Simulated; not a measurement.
GeH₄O₂S, SMILES [OH][GeH]([OH])[SH], an atomisation energy

Computed with an electronic-structure code, Python API.

Notebook, run cell by cell (the value of a cell's last expression is shown):

In [1]:
```python
from collections import Counter

import dft
```

In [2]:
```python
def total_energy(molecule, charge=0, unpaired=0):
    calc = molecule.calculation().basis(gaussian='def2-SVPD').functional('CAM-B3LYP')
    if charge:
        calc = calc.charge(charge)
    if unpaired:
        calc = calc.spin('collinear', total=unpaired)
    return calc.run(threads=1).report['free_energy_ev']

geometry_ang = [
    ('O', (-0.604, 1.1604, -0.9311)),
    ('Ge', (0.1292, 0.3347, 0.4091)),
    ('O', (1.7986, -0.0232, -0.0332)),
    ('S', (-0.8789, -1.5489, 0.7997)),
    ('H', (-1.5716, 1.373, -0.6421)),
    ('H', (0.1, 1.2399, 1.6797)),
    ('H', (1.7949, -0.5847, -0.8282)),
    ('H', (-0.6761, -2.0083, -0.5097)),
]
geometry = dft.Crystal.molecule()
for symbol, xyz in geometry_ang:
    geometry = geometry.atom(symbol, xyz)

# Hund ground states
unpaired = {'O': 2, 'Ge': 2, 'S': 2, 'H': 1}
counts = Counter(site.symbol for site in geometry.cartesian_sites)
atom_energy = {s: total_energy(dft.Crystal.molecule().atom(s, (0, 0, 0)), 0, unpaired[s]) for s in counts}
whole = total_energy(geometry, 0, 0)
for s, e in atom_energy.items():
    print(f'{s:2s} x{counts[s]}  {e:14.5f} eV')
print(f'GeH4O2S: {whole:.5f} eV')
split = sum(counts[s] * e for s, e in atom_energy.items()) - whole
print(f'atomisation energy (no zero-point term): {split:.3f} eV, {split / sum(counts.values()):.3f} eV an atom')
```
```text
O  x2     -2040.47849 eV
Ge x1    -56511.99069 eV
S  x1    -10830.02497 eV
H  x4       -13.54842 eV
GeH4O2S: -71503.73485 eV
atomisation energy (no zero-point term): 26.569 eV, 3.321 eV an atom
```

26.569 eV from the electronic energies, without the zero-point term.

Total energies depend on the basis set; only differences at equal settings carry meaning. The geometry is a force-field or estimated start, not a minimum of this method, and the basis set is short of its limit. All parts are taken at fixed geometry, without zero-point energy. Finished in 9.1 s on 1 thread of Arm Neoverse V1 (shared host), peak memory 0.43 GiB.
